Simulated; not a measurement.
# CaZr2N2: from a guess to a relaxed structure, part 3 of 4

The task: take a trial cell of CaZr2N2 to zero force and stress, then test the end with a random kick.

DFT PBE, scalar-relativistic, plane waves, PAW. The steps go on from the part before.

## 5. Changed: mp_grid.grid [15, 15, 5], lower_state_search light, dr2_threshold 1.0e-05

The input, input.yaml:

```yaml
crystal:
  lattice:
    - [3.5215571473, 0.0, 0.0]
    - [-1.7607785737, 3.0497579504, 0.0]
    - [0.0, 0.0, 9.1035823822]
  atoms:
    - { symbol: Ca, position: [0.6666666667, 0.3333333333, 0.5] }
    - { symbol: Zr, position: [0.0, 0.0, 0.8277227724] }
    - { symbol: Zr, position: [0.0, 0.0, 0.1722772276] }
    - { symbol: "N", position: [0.6666666667, 0.3333333333, 0.763639783] }
    - { symbol: "N", position: [0.6666666667, 0.3333333333, 0.236360217] }
basis:
  ecutwfc: 420
kpoints:
  mp_grid: { grid: [15, 15, 5] }
hamiltonian:
  xc: pbe
scf:
  occupations: { method: gaussian, width: 0.01 }
  lower_state_search: light
  convergence: { dr2_threshold: 1.0e-05 }
output:
  forces: true
  eigenvalues: true
  stress: true
```

The run is started by

```sh
$ dft run input.yaml --threads 1 --pin off --max-ram 2560MiB --backend cpu --events-out ev --progress --plain --runs-dir out
```

The program printed, cut to the lines that bear on the results:

```text
Warning: scf.convergence.dr2_threshold = 1e-5 eV is looser than this run's default, which is 1e-7 eV or tighter. The error in the forces grows as the threshold's square root, so leave the key out unless less accurate forces are enough
Warning: output.stress: scf.convergence.dr2_threshold = 1e-5 eV is looser than the 5e-10 eV advised for a printed stress (1e-10 eV for each atom of the cell: 5). What an SCF threshold leaves in a stress goes as its square root, and in the free energy as the threshold itself, and one [...]
Warning: RAYON_NUM_THREADS=1 ignored (pool sized by the plan → 1); use --threads N
[...]
Pseudopotentials: kind: paw
[...]
SCF converged after 6 iterations
Free energy (F): -10957.364981 eV
[...]
E sigma→0 (E₀):  -10957.364981 eV
Fermi energy:    10.130427 eV
[...]
--- Forces (eV/Å), atoms counted from 1 ---
  atom   1  Ca    -0.00000000    -0.00000000     0.00000000
  atom   2  Zr    -0.00000000    -0.00000000     0.01425741
  atom   3  Zr    -0.00000000    -0.00000000    -0.01425741
  atom   4  N      0.00000000     0.00000000    -0.01348948
  atom   5  N      0.00000000     0.00000000     0.01348948
[...]
--- Stress (GPa, compression-positive) ---
       -0.013260       0.000000       0.000000
        0.000000      -0.013260       0.000000
        0.000000       0.000000      -0.035589
  P = ⅓ Tr σ = -0.0207 GPa (-0.207 kbar)
--- Band table (eV; the first three rows and the last of 81) ---
[... band rows left out ...]
[...]
```

Run time: 42 s. Hardware: 1 thread of Intel Xeon at 2.50GHz (Skylake/Cascade Lake), shared host; peak memory 0.46 GiB.

```csv
run,ending,energy change,pressure (GPa),gap (eV),force (eV/Å),cycles,time
step 4,converged,0,0.0,0.01,0.00,-,3.3 min
variant,converged,-0.2 meV/atom,0.0,0.11,0.01,6,42 s
```

Changing the k-point mesh, search for lower states and convergence setting moves the energy by -0.2 meV/atom, and the gap on the mesh goes from 0.01 to 0.11 eV. A gap read on a mesh depends on which points the mesh holds, and a coarse mesh shifts the density too.

## 6. Relaxation repeated from the relaxed cell

The input, input.yaml:

```yaml
crystal:
  lattice:
    - [3.5215571473, 0.0, 0.0]
    - [-1.7607785737, 3.0497579504, 0.0]
    - [0.0, 0.0, 9.1035823822]
  atoms:
    - { symbol: Ca, position: [0.6666666667, 0.3333333333, 0.5] }
    - { symbol: Zr, position: [0.0, 0.0, 0.8277227724] }
    - { symbol: Zr, position: [0.0, 0.0, 0.1722772276] }
    - { symbol: "N", position: [0.6666666667, 0.3333333333, 0.763639783] }
    - { symbol: "N", position: [0.6666666667, 0.3333333333, 0.236360217] }
basis:
  ecutwfc: 420
kpoints:
  mp_grid: { grid: [12, 12, 4] }
hamiltonian:
  xc: pbe
scf:
  occupations: { method: gaussian, width: 0.1 }
output:
  forces: true
  stress: true
  eigenvalues: true
  write_density: true
  write_potential: true
  elf: true
  volumetric_format: npy
relax:
  adjacent_minimum: "off"
  f_tol: 0.01
  max_steps: 80
  cell: { stress_tol: 0.05 }
```

The run is started by

```sh
$ dft run input.yaml --threads 1 --pin off --max-ram 2560MiB --backend cpu --events-out ev --progress --plain --runs-dir out
```

The program printed:

```text
Warning: RAYON_NUM_THREADS=1 ignored (pool sized by the plan → 1); use --threads N
[... 10 set-up lines as earlier in the session ...]
Crystal: 5 atoms, lattice volume = 97.772 Å³
Basis set: ecut = 420 eV, 1885 PW (Γ), exchange–correlation on 48×48×128 points (8 copies of the dense FFT grid, shifted against one another)
Bands: 27, of which v1, the nominal top of the filled ones, is band 22 counted from 1 (21 counted from 0)
[... 2 set-up lines as earlier in the session ...]
k-points: 57 of 576 (time reversal used)
[... 10 set-up lines as earlier in the session ...]
SCF iter   1: F=—  HF=-10957.409302 eV  |F-HF|=—  |Δ(HF+E_count)|=         —  Δρ=7.61e-3  dr2=4.82e-1  ethr=1.77e-3  ⟨swp⟩=8.1  Hψ=7832  notcnv=0
preconditioner: auto → Kerker (q_TF=auto, 2.388 Å⁻¹)  [metal: Δε(μ)=0.096 eV  Ē_g=6.808 eV  σ=0.100 eV  W_gap=0.47  n_scr=24 (ndim 8)  ℏωp=16.8 eV  f_vac=0.000  D(μ)=1.19/eV (n_scr^D=4)]
SCF iter   2: F=—  HF=-10957.383302 eV  |F-HF|=—  |Δ(HF+E_count)|=   2.60e-2  Δρ=4.22e-3  dr2=1.26e-1  ethr=1.09e-3  ⟨swp⟩=1.0  Hψ=1995  notcnv=0
SCF iter   3: F=—  HF=-10957.371368 eV  |F-HF|=—  |Δ(HF+E_count)|=   1.19e-2  Δρ=2.90e-3  dr2=2.77e-2  ethr=2.86e-4  ⟨swp⟩=1.7  Hψ=1580  notcnv=0
SCF iter   4: F=—  HF=-10957.367694 eV  |F-HF|=—  |Δ(HF+E_count)|=   3.67e-3  Δρ=1.02e-3  dr2=2.27e-3  ethr=6.30e-5  ⟨swp⟩=2.0  Hψ=1911  notcnv=0
SCF iter   5: F=—  HF=-10957.367193 eV  |F-HF|=—  |Δ(HF+E_count)|=   5.01e-4  Δρ=3.56e-4  dr2=3.39e-4  ethr=5.17e-6  ⟨swp⟩=2.0  Hψ=2029  notcnv=0
SCF iter   6: F=—  HF=-10957.367163 eV  |F-HF|=—  |Δ(HF+E_count)|=   2.93e-5  Δρ=8.09e-5  dr2=9.75e-6  ethr=7.70e-7  ⟨swp⟩=1.9  Hψ=1562  notcnv=0
SCF iter   7: F=—  HF=-10957.367093 eV  |F-HF|=—  |Δ(HF+E_count)|=   7.06e-5  Δρ=2.22e-5  dr2=6.87e-7  ethr=2.22e-8  ⟨swp⟩=2.0  Hψ=2167  notcnv=0  defer=34
SCF iter   8: F=-10957.367093 eV  HF=-10957.367093 eV  |F-HF|=5.43e-8  |Δ(HF+E_count)|=   2.21e-7  Δρ=5.68e-6  dr2=9.24e-8  ethr=2.27e-10  ⟨swp⟩=11.2  Hψ=10751  notcnv=0
SCF 1 converged in 8 iterations: F = -10957.367093 eV  dr2 = 9.24e-8
relax step   1: F+E_penalty+E_count = -10957.36709287 eV  Δ(F+E_penalty+E_count) = +0.000e0 eV  max|allowed force component| = 1.815e-2 eV/Å  Δτ_max = 0.0000 Å  P = -0.008 GPa  Ω = 97.772 Å³  (8 SCF iters, dr2 threshold 1.00e-7 eV, accepted)
Crystal: 5 atoms, lattice volume = 97.957 Å³
Basis set: ecut = 420 eV, 1897 PW (Γ), exchange–correlation on 48×48×128 points (8 copies of the dense FFT grid, shifted against one another)
[... 2 set-up lines as earlier in the session ...]
iter 1 solved again at ethr=9.29e-6 eV; its pass at ethr=3.10e-3 eV (dr2=4.09e-3 eV) is discarded
SCF iter   1: F=—  HF=-10957.366739 eV  |F-HF|=—  |Δ(HF+E_count)|=         —  Δρ=8.79e-4  dr2=4.07e-3  ethr=9.29e-6  ⟨swp⟩=1.1  Hψ=6727  notcnv=0
preconditioner: auto → Kerker (q_TF=auto, 2.388 Å⁻¹)  [metal: Δε(μ)=0.081 eV  Ē_g=6.842 eV  σ=0.100 eV  W_gap=0.43  n_scr=24 (ndim 8)  ℏωp=16.8 eV  f_vac=0.000  D(μ)=1.52/eV (n_scr^D=4)]
SCF iter   2: F=—  HF=-10957.366513 eV  |F-HF|=—  |Δ(HF+E_count)|=   2.26e-4  Δρ=4.37e-4  dr2=1.06e-3  ethr=9.26e-6  ⟨swp⟩=1.1  Hψ=1543  notcnv=0
SCF iter   3: F=—  HF=-10957.366441 eV  |F-HF|=—  |Δ(HF+E_count)|=   7.21e-5  Δρ=2.04e-4  dr2=8.58e-5  ethr=2.40e-6  ⟨swp⟩=1.2  Hψ=1556  notcnv=0
SCF iter   4: F=—  HF=-10957.366347 eV  |F-HF|=—  |Δ(HF+E_count)|=   9.35e-5  Δρ=4.48e-5  dr2=4.78e-6  ethr=1.95e-7  ⟨swp⟩=2.0  Hψ=1990  notcnv=0
SCF iter   5: F=—  HF=-10957.366347 eV  |F-HF|=—  |Δ(HF+E_count)|=   3.19e-8  Δρ=1.54e-5  dr2=5.51e-7  ethr=1.09e-8  ⟨swp⟩=2.2  Hψ=2070  notcnv=0
SCF iter   6: F=—  HF=-10957.366347 eV  |F-HF|=—  |Δ(HF+E_count)|=   3.55e-8  Δρ=4.06e-6  dr2=2.38e-8  ethr=1.25e-9  ⟨swp⟩=2.2  Hψ=1931  notcnv=0
SCF iter   7: F=-10957.366347 eV  HF=-10957.366347 eV  |F-HF|=3.04e-10  |Δ(HF+E_count)|=   3.46e-9  Δρ=1.17e-6  dr2=1.93e-9  ethr=4.68e-11  ⟨swp⟩=6.8  Hψ=8313  notcnv=0
the search or the solves at the SCF's close seem to have found levels that the self-consistency loop had missed (the run counts 1). By its estimate they hold under 1e-12 electrons; where the run keeps them, the occupations were computed again with them
SCF 2 converged in 7 iterations: F = -10957.366347 eV  dr2 = 1.93e-9
relax step   2: F+E_penalty+E_count = -10957.36634740 eV  Δ(F+E_penalty+E_count) = +7.455e-4 eV  max|allowed force component| = 6.434e-2 eV/Å  Δτ_max = 0.0077 Å  P = -0.087 GPa  Ω = 97.957 Å³  energy of the carried Pulay correction = -2.252e-4 eV  (7 SCF iters, dr2 threshold 2.06e-8 eV, rejected (line search))
Crystal: 5 atoms, lattice volume = 97.785 Å³
iter 1 solved again at ethr=5.15e-6 eV; its pass at ethr=3.10e-3 eV (dr2=2.26e-3 eV) is discarded
SCF iter   1: F=—  HF=-10957.367343 eV  |F-HF|=—  |Δ(HF+E_count)|=         —  Δρ=7.09e-4  dr2=2.28e-3  ethr=5.15e-6  ⟨swp⟩=1.2  Hψ=6734  notcnv=0
preconditioner: auto → Kerker (q_TF=auto, 2.388 Å⁻¹)  [metal: Δε(μ)=0.093 eV  Ē_g=6.838 eV  σ=0.100 eV  W_gap=0.48  n_scr=24 (ndim 8)  ℏωp=16.8 eV  f_vac=0.000  D(μ)=1.38/eV (n_scr^D=4)]
SCF iter   2: F=—  HF=-10957.367222 eV  |F-HF|=—  |Δ(HF+E_count)|=   1.21e-4  Δρ=3.58e-4  dr2=5.96e-4  ethr=5.15e-6  ⟨swp⟩=1.1  Hψ=1543  notcnv=0
preconditioner: auto → Resta (q_TF=auto, 2.388 Å⁻¹)  ε∞=7.0  [insulator: Δε(μ)=0.099 eV  Ē_g=6.840 eV  σ=0.100 eV  W_gap=0.50  n_scr=24 (ndim 8)  ℏωp=16.8 eV  f_vac=0.000  D(μ)=1.39/eV (n_scr^D=4)  ε∞_Penn≈7.0]
SCF iter   3: F=—  HF=-10957.367185 eV  |F-HF|=—  |Δ(HF+E_count)|=   3.65e-5  Δρ=1.99e-4  dr2=4.11e-5  ethr=1.35e-6  ⟨swp⟩=2.0  Hψ=1765  notcnv=0
SCF iter   4: F=—  HF=-10957.367103 eV  |F-HF|=—  |Δ(HF+E_count)|=   8.17e-5  Δρ=3.47e-5  dr2=1.54e-6  ethr=9.35e-8  ⟨swp⟩=2.0  Hψ=2075  notcnv=0
SCF iter   5: F=—  HF=-10957.367104 eV  |F-HF|=—  |Δ(HF+E_count)|=   8.61e-7  Δρ=9.71e-6  dr2=1.06e-7  ethr=3.49e-9  ⟨swp⟩=2.1  Hψ=2009  notcnv=0
SCF iter   6: F=—  HF=-10957.367104 eV  |F-HF|=—  |Δ(HF+E_count)|=   2.80e-8  Δρ=1.85e-6  dr2=6.73e-9  ethr=2.40e-10  ⟨swp⟩=2.0  Hψ=2009  notcnv=0
SCF iter   7: F=—  HF=-10957.367104 eV  |F-HF|=—  |Δ(HF+E_count)|=  5.40e-10  Δρ=3.93e-7  dr2=1.74e-10  ethr=1.53e-11  ⟨swp⟩=3.0  Hψ=2597  notcnv=0
SCF iter   8: F=-10957.367104 eV  HF=-10957.367104 eV  |F-HF|=3.64e-12  |Δ(HF+E_count)|=  6.55e-11  Δρ=1.06e-7  dr2=1.38e-11  ethr=1.00e-12  ⟨swp⟩=5.5  Hψ=6852  notcnv=0
SCF 3 converged in 8 iterations: F = -10957.367104 eV  dr2 = 1.38e-11
relax step   3: F+E_penalty+E_count = -10957.36710423 eV  Δ(F+E_penalty+E_count) = -1.136e-5 eV  max|allowed force component| = 7.188e-3 eV/Å  Δτ_max = 0.0012 Å  P = +0.002 GPa  Ω = 97.785 Å³  energy of the carried Pulay correction = -1.662e-5 eV  (8 SCF iters, accepted)
[... 1 set-up line as earlier in the session ...]
iter 1 solved again at ethr=1.98e-5 eV; its pass at ethr=3.10e-3 eV (dr2=8.71e-3 eV) is discarded
SCF iter   1: F=—  HF=-10957.367203 eV  |F-HF|=—  |Δ(HF+E_count)|=         —  Δρ=1.35e-5  dr2=3.36e-8  ethr=1.98e-5  ⟨swp⟩=1.9  Hψ=10532  notcnv=0
eigensolver tolerance schedule: the retry pair's looser diagonalisation over-reported the residual by 259576.66 of it (diagonalisation noise at an unbounded share of the residual, at the tolerance the schedule requests for it); recorded, not acted on — ethr = c·dr2/N_el stays at c = 1.0e-1
preconditioner: auto → Resta (q_TF=auto, 2.388 Å⁻¹)  ε∞=7.0  [insulator: Δε(μ)=0.099 eV  Ē_g=6.839 eV  σ=0.100 eV  W_gap=0.51  n_scr=24 (ndim 8)  ℏωp=16.8 eV  f_vac=0.000  D(μ)=1.41/eV (n_scr^D=4)  ε∞_Penn≈7.0]
SCF iter   2: F=—  HF=-10957.367124 eV  |F-HF|=—  |Δ(HF+E_count)|=   7.91e-5  Δρ=6.36e-6  dr2=1.11e-8  ethr=7.63e-11  ⟨swp⟩=3.5  Hψ=4093  notcnv=0
SCF iter   3: F=—  HF=-10957.367124 eV  |F-HF|=—  |Δ(HF+E_count)|=   2.20e-9  Δρ=4.22e-6  dr2=3.25e-9  ethr=2.52e-11  ⟨swp⟩=1.6  Hψ=1650  notcnv=0
SCF iter   4: F=—  HF=-10957.367124 eV  |F-HF|=—  |Δ(HF+E_count)|=   1.14e-9  Δρ=3.19e-6  dr2=1.88e-9  ethr=7.39e-12  ⟨swp⟩=1.0  Hψ=1539  notcnv=0
SCF iter   5: F=—  HF=-10957.367124 eV  |F-HF|=—  |Δ(HF+E_count)|=   1.11e-9  Δρ=1.68e-6  dr2=5.04e-10  ethr=4.27e-12  ⟨swp⟩=1.0  Hψ=1539  notcnv=0
SCF iter   6: F=—  HF=-10957.367124 eV  |F-HF|=—  |Δ(HF+E_count)|=  3.37e-10  Δρ=7.85e-7  dr2=1.08e-10  ethr=1.15e-12  ⟨swp⟩=1.0  Hψ=1539  notcnv=0
SCF iter   7: F=-10957.367124 eV  HF=-10957.367124 eV  |F-HF|=3.09e-11  |Δ(HF+E_count)|=  5.28e-11  Δρ=4.87e-7  dr2=4.37e-11  ethr=1.00e-12  ⟨swp⟩=5.0  Hψ=5971  notcnv=0
SCF 4 converged in 7 iterations: F = -10957.367124 eV  dr2 = 4.37e-11
relax step   4: F+E_penalty+E_count = -10957.36712388 eV  Δ(F+E_penalty+E_count) = -1.965e-5 eV  max|allowed force component| = 7.192e-3 eV/Å  Δτ_max = 0.0000 Å  P = +0.003 GPa  Ω = 97.785 Å³  stress off target by 1.14e-2 GPa  SCF on the basis re-selected at this cell (its energy is not comparable with the rows above)  (7 SCF iters)
basis re-selected at this cell: Δ(F+E_penalty+E_count) = -1.965e-5 eV, ΔP = +0.000 GPa vs the last step (what re-selecting the basis moved, of the pressure what is left beyond the Pulay correction that the steps carried, after the strain that the cell walked since its last selection, with what the two solves' SCF thresholds leave and, on support functions, any second-order correction that the steps lacked; it is no measure of the basis error at this ecutwfc). This SCF's stress stands 1.14e-2 GPa from its target on what of the cell is left free (relax.cell.stress_tol is 5.00e-2 GPa) and its largest allowed force component is 7.19e-3 eV/Å (relax.f_tol is 1.00e-2 eV/Å): within both
SCF converged after 7 iterations
Free energy (F): -10957.367124 eV
Harris-Foulkes:  -10957.367124 eV  (|F-HF|=3.09e-11)
Internal energy: -10957.360057 eV  (E = F + TS)
E sigma→0 (E₀):  -10957.363591 eV
Entropy (-TS):   -0.007066 eV (-1.413 meV/atom)
Fermi energy:    10.115379 eV
--- Per-component energies (eV) ---
  E_band       = -397.279156
  E_kinetic    = 1204.952583
  E_local      = -2818.345671  (includes V_loc(G=0)·N_el)
  E_nonlocal   = 312.871594
  E_hartree    = 935.585337
  E_xc         = -581.142837
  E_vxc        = -706.198137  (∫ρ·V_xc dr)
  E_paw        = -7019.557418  (= ΣΔE_a)
  E_vpaw       = -261.730425  (= ΣTr[D̂ρ^β])
  E_aug_tail   = 0.000233  (compensation charges beyond the density's cutoff)
  E_ewald      = -2991.723879
  E_smearing   = -0.007066  (= −TS)
  E_closure    = 0.000000  (closes the sum)
  Σ components = -10957.367124   (vs F -10957.367124, Δ=0.00e0)
--- Forces (eV/Å), atoms counted from 1 ---
  atom   1  Ca     0.00000000     0.00000000     0.00000000
  atom   2  Zr     0.00000000     0.00000000    -0.00266698
  atom   3  Zr     0.00000000     0.00000000     0.00266698
  atom   4  N     -0.00000000     0.00000000     0.00719205
  atom   5  N     -0.00000000     0.00000000    -0.00719205
  max |Σ_I F_I| component: 1.67e-16 eV/Å
--- Stress (GPa, compression-positive) ---
       -0.001758       0.000000       0.000000
        0.000000      -0.001758       0.000000
        0.000000       0.000000       0.011421
  P = ⅓ Tr σ = 0.0026 GPa (0.026 kbar)
--- Band table (eV; the first three rows and the last of 57) ---
  k-point 0: bands = ["-39.0303", "-39.0011", "-30.7408", "-17.2148", "-16.9783", "-16.9783", "-16.9511", "-16.9511", "-16.9226", "-11.7223", "-11.7223", "-11.7180", "-4.3099", "-4.0924", "5.2726", "5.5919", "5.5919", "5.6193", "5.6193", "6.4084", "7.5655", "9.1884", "11.7641", "11.7641", "12.3755", "12.6838", "12.6838"]
  k-point 1: bands = ["-39.0303", "-39.0011", "-30.7408", "-17.2163", "-16.9783", "-16.9783", "-16.9511", "-16.9511", "-16.9210", "-11.7223", "-11.7223", "-11.7184", "-4.2885", "-4.1147", "5.3556", "5.5706", "5.5706", "5.6408", "5.6408", "6.2544", "7.7728", "8.8844", "11.8006", "11.8006", "12.5706", "12.5706", "12.7328"]
  k-point 2: bands = ["-39.0303", "-39.0011", "-30.7408", "-17.2177", "-16.9783", "-16.9783", "-16.9511", "-16.9511", "-16.9194", "-11.7223", "-11.7223", "-11.7189", "-4.2592", "-4.1448", "5.4684", "5.5581", "5.5581", "5.6537", "5.6537", "6.0837", "8.1369", "8.4343", "11.8447", "11.8447", "12.4656", "12.4656", "12.9266"]
  k-point 56: bands = ["-38.9880", "-38.9594", "-30.6978", "-17.4027", "-17.3679", "-17.2370", "-17.2038", "-17.1359", "-16.8501", "-11.9451", "-11.9444", "-11.6570", "-3.4775", "-3.3255", "6.2459", "6.4066", "6.5117", "6.5489", "6.5613", "6.6916", "9.2175", "9.7724", "10.4364", "10.4563", "11.7187", "11.8009", "11.8051"]
--- Relaxed structure (3 steps of the walk, 2 accepted, 1 SCFs on fresh bases) ---
  F+E_penalty+E_count = -10957.36712388 eV   max|allowed force component| = 7.192e-3 eV/Å   (the final SCF, on the basis selected at the relaxed cell)
  cell:  # Å, volume = 97.7852 Å³
    - [3.5217775740168356, 2.8869314091321704e-11, 0.0]
    - [-1.7608887870334193, 3.0499488455624757, 0.0]
    - [0.0, 0.0, 9.103713162075724]
  atoms:
    - { symbol: Ca, position: [0.6666666666666666, 0.33333333333333337, 0.5] }
    - { symbol: Zr, position: [-3.330669074069341e-17, 2.862811591794096e-34, 0.8275925736076197] }
    - { symbol: Zr, position: [-3.330669074069341e-17, 2.862811591794096e-34, 0.17240742639238035] }
    - { symbol: N, position: [0.6666666666666666, 0.33333333333333337, 0.7636598259104334] }
    - { symbol: N, position: [0.6666666666666666, 0.33333333333333337, 0.2363401740895667] }
```

Wall time 2.1 min (1 thread of Intel Xeon at 2.50GHz (Skylake/Cascade Lake), shared host); peak memory 0.45 GiB.

Step by step:

| step | E - E(step 1) (eV/cell) | largest force component (eV/Å) | pressure (GPa) | volume (Å³) |
| --- | --- | --- | --- | --- |
| 1 | 0.0000 | 0.0182 | -0.01 | 97.77 |
| 2 | 0.0007 | 0.0643 | -0.09 | 97.96 |
| 3 | 0.0000 | 0.0072 | 0.00 | 97.79 |
| 4 | 0.0000 | 0.0072 | 0.00 | 97.79 |

Step 1 is the start. Step 4 repeats the geometry before it on a plane-wave basis chosen anew for that cell, so its energy need not be comparable with the rows above. Step 2 was tried and not accepted.

|  | before | after | change |
| --- | --- | --- | --- |
| a (Å) | 3.522 | 3.522 | 0.0 % |
| b (Å) | 3.522 | 3.522 | 0.0 % |
| c (Å) | 9.104 | 9.104 | 0.0 % |
| volume (Å³/atom) | 19.55 | 19.56 | 0.0 % |
| shortest distance (Å) | 2.115 | 2.115 | 0.0 % |
| space group (0.01 Å) | P-6m2 | P-6m2 | same |

The run keeps the 12 symmetry operations of the start, so it could not have lowered the symmetry.

Density in a lattice plane of the grid's cell (edges 3.52 and 9.10 Å, at 0.333 of the third edge), which holds Ca and N.

Ten even steps from '0' (0.05 e/Å³) to '9' (6.68 e/Å³):
```
0000000000
0000000000
0000000100
0000014420
0000025531
0000002210
0000000000
0000000000
0000025630
0000049961
0000025630
0000000000
0000000000
0000002210
0000025531
0000014420
0000000100
0000000000
0000000000
0000000000
```
Columns run along the first of these edges and rows up along the second, over one cell in 10 and 20 even steps from the bottom left corner. Atoms in the plane (fractional): Ca at (0.67, 0.50), N at (0.67, 0.76), N at (0.67, 0.24).

ELF in the same plane.

Values, 12 rows by 6 columns:
```
0.08 0.13 0.08 0.18 0.31 0.18
0.13 0.38 0.14 0.74 0.78 0.74
0.28 0.05 0.28 0.82 0.13 0.82
0.23 0.12 0.23 0.58 0.67 0.58
0.05 0.28 0.05 0.38 0.76 0.38
0.13 0.36 0.13 0.85 0.74 0.85
0.05 0.28 0.05 0.38 0.76 0.38
0.23 0.12 0.23 0.58 0.67 0.58
0.28 0.05 0.28 0.82 0.13 0.82
0.13 0.38 0.14 0.74 0.78 0.74
0.08 0.13 0.08 0.18 0.31 0.18
0.42 0.55 0.42 0.22 0.16 0.22
```
Columns run along the first of these edges and rows up along the second, over one cell in 6 and 12 even steps from the bottom left corner. Atoms in the plane (fractional): Ca at (0.67, 0.50), N at (0.67, 0.76), N at (0.67, 0.24).

Both are smooth fields of the valence electrons: close to the nuclei they are not physical.

Outside the cores ELF peaks at 0.83 in the shell around N, 0.7 Å from N; 0.81 between the atoms, 2.0 Å from Ca; 0.61 on the Zr–Zr line, 1.6 Å from Zr.

## 7. Reference for the kick test

The input, input.yaml:

```yaml
crystal:
  lattice:
    - [3.521777574, 0.0, 0.0]
    - [-1.0e-10, 6.0998976912, 0.0]
    - [0.0, 0.0, 9.1037131621]
  atoms:
    - { symbol: Ca, position: [0.5, 0.1666666667, 0.5] }
    - { symbol: Ca, position: [1.0, 0.6666666667, 0.5] }
    - { symbol: Zr, position: [1.0, 0.0, 0.8275925736] }
    - { symbol: Zr, position: [0.5, 0.5, 0.8275925736] }
    - { symbol: Zr, position: [1.0, 0.0, 0.1724074264] }
    - { symbol: Zr, position: [0.5, 0.5, 0.1724074264] }
    - { symbol: "N", position: [0.5, 0.1666666667, 0.7636598259] }
    - { symbol: "N", position: [1.0, 0.6666666667, 0.7636598259] }
    - { symbol: "N", position: [0.5, 0.1666666667, 0.2363401741] }
    - { symbol: "N", position: [1.0, 0.6666666667, 0.2363401741] }
basis:
  ecutwfc: 420
kpoints:
  mp_grid: { grid: [6, 4, 4] }
hamiltonian:
  xc: pbe
scf:
  occupations: { method: gaussian, width: 0.2 }
  lower_state_search: "off"
output:
  forces: true
  stress: true
  eigenvalues: true
```

The run is started by

```sh
$ dft run input.yaml --threads 1 --pin off --max-ram 2560MiB --backend cpu --events-out ev --progress --plain --runs-dir out
```

The program printed, cut to the lines that bear on the results:

```text
Warning: RAYON_NUM_THREADS=1 ignored (pool sized by the plan → 1); use --threads N
[...]
[... 5 set-up lines as earlier in the session ...]
[...]
Crystal: 10 atoms, lattice volume = 195.570 Å³
[...]
  atom   5  Zr    -0.00000000     0.01650749     0.02043405
  atom   6  Zr    -0.00000000     0.01650749     0.02043405
  atom   7  N      0.00000000    -0.01659103     0.02047815
  atom   8  N      0.00000000    -0.01659103     0.02047815
[...]
--- Stress (GPa, compression-positive) ---
        0.001042      -0.000000       0.000000
       -0.000000       0.022702       0.000000
        0.000000       0.000000      -0.019262
  P = ⅓ Tr σ = 0.0015 GPa (0.015 kbar)
--- Band table (eV; the first three rows and the last of 36) ---
[...]
```

Run time: 55 s. Hardware: 1 thread of Intel Xeon at 2.50GHz (Skylake/Cascade Lake), shared host; peak memory 0.58 GiB.

The cell holds 10 atoms, 2 times the relaxed one.

[end of part 3 of 4]
